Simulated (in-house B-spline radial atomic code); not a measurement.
# Fm⁵⁺: excited configurations

Aim: the energies of several excited configurations of Fm⁵⁺ above a reference configuration, each from its own self-consistent run.

The numbers are computed with in-house B-spline radial atomic code version 1 (Dirac-Hartree-Fock, average of configuration, Fermi nucleus, basis-set limit), except any that are marked as measured or tabulated.

### 1 The atom as given

```
element       : fermium (Z = 100)
charge        : +5
electrons     : 95
configuration : [Rn] 5f9
Hamiltonian   : Dirac-Coulomb
nucleus       : Fermi, rms radius 5.885 fm
```

Outer shells as boxes (Hund's rule):

[Rn] 5f9
```
[Rn] core
5f [↑↓][↑↓][↑ ][↑ ][↑ ][↑ ][↑ ]
```

The boxes draw the filling by Hund's rule, which heavy ions in jj coupling don't follow; these runs average over all states of the configuration.

Settings of the run:

```ini
Z = 100
electrons = 95.0
configuration = [Rn] 5f9
hamiltonian = dirac
method = hf
spin_polarised = False
nucleus = fermi
rms_radius = 5.885171946257791
mass_number = 257
atomic_mass = 257.095105419
speed_of_light = 137.035999084
```

This reference run was done before. Its total energy is -34858.640008 hartree, and its levels are (the highest eight at most):

```tsv
orbital	occupation	energy (eV)	<r> (bohr)
5p3/2	4	-361.03	0.6646
5d3/2	4	-234.18	0.7260
5d5/2	6	-219.10	0.7524
6s1/2	2	-134.39	1.224
6p1/2	2	-104.82	1.322
6p3/2	4	-85.362	1.522
5f5/2	3.85714	-79.750	0.9737
5f7/2	5.14286	-77.440	0.9954
```

### 2 Configuration [Xe] 4f14 5d9 5f8 5g1 6s2 6p6 7f1

Changes to the settings of step 1:

```diff
@@ -2,3 +2,3 @@
 electrons = 95.0
-configuration = [Rn] 5f9
+configuration = [Xe] 4f14 5d9 5f8 5g1 6s2 6p6 7f1
 hamiltonian = dirac
```

The program writes no log. Results of the run, from its result record (rounded, main fields):

```text
{
  "status": "converged",
  "scf [iteration, energy, orbital gradient]": [
    [1, -34814.0816308, 2.42],
    [2, -34837.8184233, 0.662],
    [3, -34847.9448013, 0.187],
    [4, -34848.6617161, 0.058],
    [5, -34848.7223315, 0.0118],
    [6, -34848.7267049, 0.00311],
    [7, -34848.7268789, 0.000647],
    [8, -34848.7268899, 0.000163],
    [9, -34848.7268903, 4.27e-06],
    [10, -34848.7268903, 4.79e-07]
  ],
  "energy [hartree]": {"total": -34848.7268903, "kinetic": 44823.0826461, "nuclear": -91636.7182124, "coulomb": 12501.3899127, "exact_exchange": -536.481236694},
  "breit [hartree]": {"gaunt": 57.2287, "retardation": -5.966183, "frequency_dependence": -1.508588},
  "qed [hartree]": {"self_energy": 49.23264, "uehling": -14.08557, "wichmann_kroll": 0.8180975},
  "recoil [hartree]": 0.04032248,
  "total_with_corrections [hartree]": -34762.9674661,
  "orbitals [hartree, bohr; first row names the columns]": [
    ["name", "occ", "eps", "<r>"],
    ["1s1/2", 2.0, -5260.1344, 0.012005],
    ["2s1/2", 2.0, -1025.6705, 0.049464],
    ["2p1/2", 2.0, -991.30782, 0.039566],
    ["2p3/2", 4.0, -776.26426, 0.050913],
    ["3s1/2", 2.0, -271.90738, 0.12929],
    ["3p1/2", 2.0, -256.1707, 0.12091],
    ["3p3/2", 4.0, -205.09561, 0.14112],
    ["3d3/2", 4.0, -180.80837, 0.12126],
    ["3d5/2", 6.0, -171.063, 0.12708],
    ["4s1/2", 2.0, -77.111487, 0.27894],
    ["4p1/2", 2.0, -69.773814, 0.27605],
    ["4p3/2", 4.0, -55.743975, 0.31347],
    ["4d3/2", 4.0, -44.205392, 0.3077],
    ["4d5/2", 6.0, -41.700086, 0.31862],
    ["5s1/2", 2.0, -21.167668, 0.5684],
    ["5p1/2", 2.0, -18.028712, 0.58517],
    ["5p3/2", 4.0, -14.373263, 0.6604],
    ["4f5/2", 6.0, -26.508985, 0.30139],
    ["4f7/2", 8.0, -25.822262, 0.30658],
    ["5d3/2", 3.6, -9.7102752, 0.71764],
    ["5d5/2", 5.4, -9.1461113, 0.74256],
    ["5f5/2", 3.4286, -3.9212974, 0.9235],
    ["5f7/2", 4.5714, -3.8276952, 0.94065],
    ["5g7/2", 0.44444, -0.81726872, 3.8178],
    ["5g9/2", 0.55556, -0.81819199, 3.808],
    ["6s1/2", 2.0, -5.7963744, 1.1853],
    ["6p1/2", 2.0, -4.6495417, 1.2681],
    ["6p3/2", 4.0, -3.8447637, 1.4412],
    ["7f5/2", 0.42857, -0.72371462, 5.3132],
    ["7f7/2", 0.57143, -0.72082727, 5.3415]
  ],
  "sum_r [bohr^k]": {"-1": 916.6628, "1": 51.30731, "2": 84.82831},
  "energy_minus_base [hartree]": 9.9131179,
  "energy_minus_base_with_corrections [hartree]": 9.91542246
}
```

It took 3.3 s on 1 thread, shared host.

energy_minus_base is the energy less that of the reference run.

### 3 Run with [Xe] 4f13 5d9 5f9 6s2 6p6 6f1 8p1

Changes to the settings of step 2:

```diff
@@ -2,3 +2,3 @@
 electrons = 95.0
-configuration = [Xe] 4f14 5d9 5f8 5g1 6s2 6p6 7f1
+configuration = [Xe] 4f13 5d9 5f9 6s2 6p6 6f1 8p1
 hamiltonian = dirac
```

Results of the run:

```text
{
  "status": "converged",
  "scf [iteration, energy, orbital gradient]": [
    [1, -34785.8877749, 2.42],
    [2, -34814.4590679, 0.781],
    [3, -34826.5264709, 0.244],
    [4, -34827.561005, 0.0786],
    [5, -34827.6579554, 0.0239],
    [6, -34827.6713147, 0.00872],
    [7, -34827.6730396, 0.000597],
    [8, -34827.6730499, 8.81e-05],
    [9, -34827.67305, 3.5e-06],
    [10, -34827.67305, 5.7e-07]
  ],
  "energy [hartree]": {"total": -34827.67305, "kinetic": 44805.6921021, "nuclear": -91542.8957132, "coulomb": 12442.75408, "exact_exchange": -533.223518797},
  "breit [hartree]": {"gaunt": 57.22865, "retardation": -5.967843, "frequency_dependence": -1.50965},
  "qed [hartree]": {"self_energy": 49.24126, "uehling": -14.08732, "wichmann_kroll": 0.8181999},
  "recoil [hartree]": 0.04033639,
  "total_with_corrections [hartree]": -34741.9094241,
  "orbitals [hartree, bohr; first row names the columns]": [
    ["name", "occ", "eps", "<r>"],
    ["1s1/2", 2.0, -5261.1012, 0.012005],
    ["2s1/2", 2.0, -1026.7076, 0.049465],
    ["2p1/2", 2.0, -992.32825, 0.039568],
    ["2p3/2", 4.0, -777.30488, 0.050915],
    ["3s1/2", 2.0, -273.00478, 0.12928],
    ["3p1/2", 2.0, -257.26364, 0.12089],
    ["3p3/2", 4.0, -206.1785, 0.14108],
    ["3d3/2", 4.0, -181.8891, 0.12123],
    ["3d5/2", 6.0, -172.14399, 0.12704],
    ["4s1/2", 2.0, -77.932124, 0.27831],
    ["4p1/2", 2.0, -70.590178, 0.27534],
    ["4p3/2", 4.0, -56.46351, 0.31241],
    ["4d3/2", 4.0, -44.916221, 0.30636],
    ["4d5/2", 6.0, -42.386029, 0.31713],
    ["5s1/2", 2.0, -21.42669, 0.56451],
    ["5p1/2", 2.0, -18.272255, 0.58062],
    ["5p3/2", 4.0, -14.539402, 0.6549],
    ["4f5/2", 5.5714, -27.317468, 0.29863],
    ["4f7/2", 7.4286, -26.620765, 0.30368],
    ["5d3/2", 3.6, -9.8495267, 0.70957],
    ["5d5/2", 5.4, -9.2684163, 0.73414],
    ["5f5/2", 3.8571, -3.9500215, 0.90444],
    ["5f7/2", 5.1429, -3.8503348, 0.92136],
    ["6s1/2", 2.0, -5.7638398, 1.1776],
    ["6p1/2", 2.0, -4.6092323, 1.2597],
    ["6p3/2", 4.0, -3.7944503, 1.4339],
    ["6f5/2", 0.42857, -1.2291479, 2.9005],
    ["6f7/2", 0.57143, -1.2236559, 2.9184],
    ["8p1/2", 0.33333, -0.94047019, 4.7434],
    ["8p3/2", 0.66667, -0.87329491, 5.1148]
  ],
  "sum_r [bohr^k]": {"-1": 915.7246, "1": 50.28973, "2": 73.89173},
  "energy_minus_base [hartree]": 30.9669583,
  "energy_minus_base_with_corrections [hartree]": 30.9734644
}
```

Run time: 3 s. Hardware: 1 thread, shared host.

### 4 Energies above the reference

| net move | configuration | energy above the reference (eV) | with Breit, QED, recoil (eV) | largest <r> (bohr) |
| --- | --- | --- | --- | --- |
| 5d, 5f → 5g, 7f | [Xe] 4f14 5d9 5f8 5g1 6s2 6p6 7f1 | 269.75 | 269.81 | 5.34 |
| 4f, 5d → 6f, 8p | [Xe] 4f13 5d9 5f9 6s2 6p6 6f1 8p1 | 842.65 | 842.83 | 5.11 |

**Reading.** The lowest of them is 5d, 5f → 5g, 7f at 269.75 eV and the highest 4f, 5d → 6f, 8p at 842.65 eV. 2 of them lie more than 2 % above the ionisation threshold that Koopmans' theorem gives (77.440 eV), where such states can decay by emitting an electron. Two partly filled shells share a symmetry and can mix in the average, which may lower the energy, for: 5d, 5f → 5g, 7f; 4f, 5d → 6f, 8p. These are averages over configurations, without correlation, not spectroscopic levels.
